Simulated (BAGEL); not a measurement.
# CuSiNH6 (Cu(NH3)(SiH3)): B3LYP/def2-SVP (density fitting with qzvpp-jkfit)

Aim: the energy change on altering one bond length of CuSiNH6 (Cu(NH3)(SiH3)) at B3LYP/def2-SVP (density fitting with qzvpp-jkfit), from 2 runs. 

The results are computed with BAGEL 1.2.2.

9 further runs of the same task are left out: 2 for a known fault of the program, 5 that didn't finish, 2 set aside as unsound or not needed.

### Step 1. The system as given

The species is CuSiNH6 (9 atoms), meant as a singlet with charge 0. SMILES: `[NH3]->[Cu][SiH3]`. Geometry: a GFN2-xTB relaxation, a rough one for these elements and not checked as a minimum.

Bond lengths: Cu1–N2 1.998 Å, Cu1–Si6 2.295 Å, N2–H3 1.019 Å, N2–H4 1.020 Å, N2–H5 1.019 Å, Si6–H7 1.487 Å, Si6–H8 1.488 Å, Si6–H9 1.487 Å. Some angles: N2–Cu1–Si6 179.8°, Cu1–N2–H3 109.7°, Cu1–N2–H4 109.9°, Cu1–N2–H5 109.8°, Cu1–Si6–H7 118.7°, Cu1–Si6–H8 118.7°, Cu1–Si6–H9 118.4°, H3–N2–H4 109.1°, H3–N2–H5 109.1°, H4–N2–H5 109.1°.

### Step 2. A single-point energy at B3LYP/def2-SVP (density fitting with qzvpp-jkfit)

dft.json reads:

```json
{ "bagel": [

{
  "title": "molecule",
  "basis": "svp",
  "df_basis": "qzvpp-jkfit",
  "angstrom": "true",
  "geometry": [
    { "atom": "Cu", "xyz": [       0.004000,      -0.000870,       0.254350 ] },
    { "atom": "N", "xyz": [      -0.000190,      -0.015400,       2.252340 ] },
    { "atom": "H", "xyz": [      -0.944300,      -0.192590,       2.593120 ] },
    { "atom": "H", "xyz": [       0.319430,       0.885810,       2.606190 ] },
    { "atom": "H", "xyz": [       0.621400,      -0.748020,       2.593260 ] },
    { "atom": "Si", "xyz": [       0.001400,       0.015140,      -2.040590 ] },
    { "atom": "H", "xyz": [       1.256790,       0.372290,      -2.753950 ] },
    { "atom": "H", "xyz": [      -0.935020,       0.930500,      -2.747270 ] },
    { "atom": "H", "xyz": [      -0.323500,      -1.246870,      -2.757450 ] }
  ]
},

{ "title": "ks", "xc_func": "b3lyp" },

{ "title": "print", "file": "orbitals.molden", "orbitals": "true" }

]}
```

Launch:

```
$ BAGEL_NUM_THREADS=1 BAGEL dft.json > dft.out
```

What it wrote:

```text
* using 1 threads per process

  ===============================================================
  ===============================================================

  *** Geometry ***

  { "atom" : "Cu", "xyz" : [      0.007559,     -0.001644,      0.480652 ] },
  { "atom" : "N", "xyz" : [     -0.000359,     -0.029102,      4.256306 ] },
  { "atom" : "H", "xyz" : [     -1.784468,     -0.363942,      4.900287 ] },
  { "atom" : "H", "xyz" : [      0.603635,      1.673938,      4.924985 ] },
  { "atom" : "H", "xyz" : [      1.174276,     -1.413553,      4.900551 ] },
  { "atom" : "Si", "xyz" : [      0.002646,      0.028610,     -3.856156 ] },
  { "atom" : "H", "xyz" : [      2.374989,      0.703526,     -5.204211 ] },
  { "atom" : "H", "xyz" : [     -1.766932,      1.758390,     -5.191588 ] },
  { "atom" : "H", "xyz" : [     -0.611326,     -2.356243,     -5.210825 ] },

  Number of auxiliary basis functions:      577

  Since a DF basis is specified, we compute 2- and 3-index integrals:
    o Being stored without compression. Storage requirement is 0.040 GB

  Number of basis functions:       93
  Number of electrons      :       56

    * METHOD: MOLECULE                             0.74

  *** Kohn-Sham DFT ***

    * Removing 14732 points whose weight is below 1.00e-10
    * Grid points: 119422

  === Nuclear Repulsion ===
   226.8760680390

       - DIIS with orbital gradients will be used.

  === KS iteration (b3lyp / svp) ===
      0      -1797.22811765          0.07024270           1.20
      1      -1787.77748884          0.17865310           1.22
      2      -1715.29271468          0.10246915           1.25
      3      -1775.26118517          0.11048339           1.24
      4      -1934.38272078          0.16167530           1.10
      5      -1972.85145168          0.09699915           1.08
      6      -1959.38460989          0.12946350           1.27
      7      -1986.34283073          0.04305664           1.19
      8      -1975.46702068          0.07271910           1.11
      9      -1963.80415988          0.14234897           1.25
     10      -1987.74583591          0.02404887           1.09
     11      -1988.05253270          0.00841920           1.31
     12      -1988.07768761          0.00530901           1.21
     13      -1988.09629671          0.00162289           1.12
     14      -1988.09825898          0.00021696           1.11
     15      -1988.09829227          0.00005930           1.12
     16      -1988.09829413          0.00000746           1.01
     17      -1988.09829418          0.00000275           1.08
     18      -1988.09829418          0.00000089           0.92
     19      -1988.09829419          0.00000025           1.13
     20      -1988.09829419          0.00000023           1.21
     21      -1988.09829419          0.00000003           1.10
     22      -1988.09829419          0.00000001           1.23
    * SCF iteration converged.

    * Permanent dipole moment:
           (    0.000796,     0.024767,    -3.445062) a.u.

    * METHOD: KS                                  28.04

    * METHOD: PRINT                                0.02

  ===============================================================
```

It took 29 s on 1 thread of Intel Xeon at 2.50GHz (Skylake/Cascade Lake), shared host; peak memory 0.55 GiB.

### Step 3. The distorted shape at the same level

dft.json reads:

```json
{ "bagel" : [

{
  "title" : "molecule",
  "basis" : "svp",
  "df_basis" : "qzvpp-jkfit",
  "angstrom" : true,
  "geometry" : [
    { "atom" : "Cu", "xyz" : [   -0.623659,   -0.179435,    0.611010 ] },
    { "atom" : "N", "xyz" : [   -0.627849,   -0.193965,    2.609000 ] },
    { "atom" : "H", "xyz" : [   -1.571959,   -0.371155,    2.949780 ] },
    { "atom" : "H", "xyz" : [   -0.308229,    0.707245,    2.962850 ] },
    { "atom" : "H", "xyz" : [   -0.006259,   -0.926585,    2.949920 ] },
    { "atom" : "Si", "xyz" : [   -0.626259,   -0.163425,   -1.683930 ] },
    { "atom" : "H", "xyz" : [    1.256790,    0.372290,   -2.753950 ] },
    { "atom" : "H", "xyz" : [   -1.562679,    0.751935,   -2.390610 ] },
    { "atom" : "H", "xyz" : [   -0.951159,   -1.425435,   -2.400790 ] }
  ]
},
{ "title" : "ks", "xc_func" : "b3lyp" },
{ "title" : "print", "file" : "orbitals.molden", "orbitals" : true }

]}
```

Launch:

```
$ BAGEL_NUM_THREADS=1 BAGEL dft.json > dft.out
```

What it wrote:

```text
* using 1 threads per process

  ===============================================================
  ===============================================================

  *** Geometry ***

  { "atom" : "Cu", "xyz" : [     -1.178545,     -0.339083,      1.154642 ] },
  { "atom" : "N", "xyz" : [     -1.186463,     -0.366541,      4.930295 ] },
  { "atom" : "H", "xyz" : [     -2.970572,     -0.701381,      5.574276 ] },
  { "atom" : "H", "xyz" : [     -0.582468,      1.336499,      5.598975 ] },
  { "atom" : "H", "xyz" : [     -0.011828,     -1.750992,      5.574541 ] },
  { "atom" : "Si", "xyz" : [     -1.183458,     -0.308828,     -3.182167 ] },
  { "atom" : "H", "xyz" : [      2.374989,      0.703526,     -5.204211 ] },
  { "atom" : "H", "xyz" : [     -2.953035,      1.420951,     -4.517598 ] },
  { "atom" : "H", "xyz" : [     -1.797430,     -2.693682,     -4.536836 ] },

  Number of auxiliary basis functions:      577

  Since a DF basis is specified, we compute 2- and 3-index integrals:
    o Being stored without compression. Storage requirement is 0.040 GB

  Number of basis functions:       93
  Number of electrons      :       56

    * METHOD: MOLECULE                             0.77

  *** Kohn-Sham DFT ***

    * Removing 14240 points whose weight is below 1.00e-10
    * Grid points: 119914

  === Nuclear Repulsion ===
   224.2880829646

       - DIIS with orbital gradients will be used.

  === KS iteration (b3lyp / svp) ===
      0      -1797.53305571          0.06977592           1.26
      1      -1788.27253065          0.17695682           1.26
      2      -1716.20812690          0.10121847           0.97
      3      -1776.17999424          0.10770529           1.13
      4      -1934.86234806          0.16265301           1.06
      5      -1974.46774746          0.07236364           1.16
      6      -1947.24256874          0.10219563           1.04
      7      -1986.00687873          0.04394428           1.10
      8      -1979.22326340          0.07592114           1.05
      9      -1985.50748533          0.06604203           1.18
     10      -1987.40859710          0.02912892           1.18
     11      -1986.57872879          0.03988219           1.15
     12      -1986.09938949          0.06090324           1.13
     13      -1988.03049998          0.00355527           1.05
     14      -1988.03557433          0.00177567           0.91
     15      -1988.03762300          0.00045822           0.87
     16      -1988.03781893          0.00019787           0.97
     17      -1988.03785567          0.00002969           1.14
     18      -1988.03785621          0.00000622           1.00
     19      -1988.03785624          0.00000405           1.12
     20      -1988.03785625          0.00000198           1.15
     21      -1988.03785625          0.00000034           0.94
     22      -1988.03785625          0.00000018           1.04
     23      -1988.03785625          0.00000007           0.98
     24      -1988.03785625          0.00000003           1.25
     25      -1988.03785625          0.00000001           1.23
    * SCF iteration converged.

    * Permanent dipole moment:
           (    0.582243,     0.190676,    -3.859768) a.u.

    * METHOD: KS                                  30.22

    * METHOD: PRINT                                0.01

  ===============================================================
```

Wall time 32 s (1 thread of Intel Xeon at 2.50GHz (Skylake/Cascade Lake), shared host); peak memory 0.55 GiB.

### Step 4. What came out

Level: B3LYP/def2-SVP (density fitting with qzvpp-jkfit).

| quantity | value |
| --- | --- |
| first shape: total energy | -1988.09829 Eh |
| first shape: dipole moment | 8.76 D |
| first shape: HOMO energy | -5.70 eV |
| first shape: LUMO energy | -0.76 eV |
| first shape: HOMO–LUMO gap | 4.94 eV |
| distorted shape: total energy | -1988.03786 Eh |
| distorted shape: dipole moment | 9.93 D |
| distorted shape: HOMO energy | -5.66 eV |
| distorted shape: LUMO energy | -1.02 eV |
| distorted shape: HOMO–LUMO gap | 4.64 eV |
| energy change with the Si6–H7 bond stretched from 1.487 to 2.231 Å | 1.645 eV |

In words: With the Si6–H7 bond stretched from 1.487 to 2.231 Å the energy rises by 1.64 eV (38 kcal/mol). The first shape isn't relaxed at this level, so the change isn't measured from a minimum.
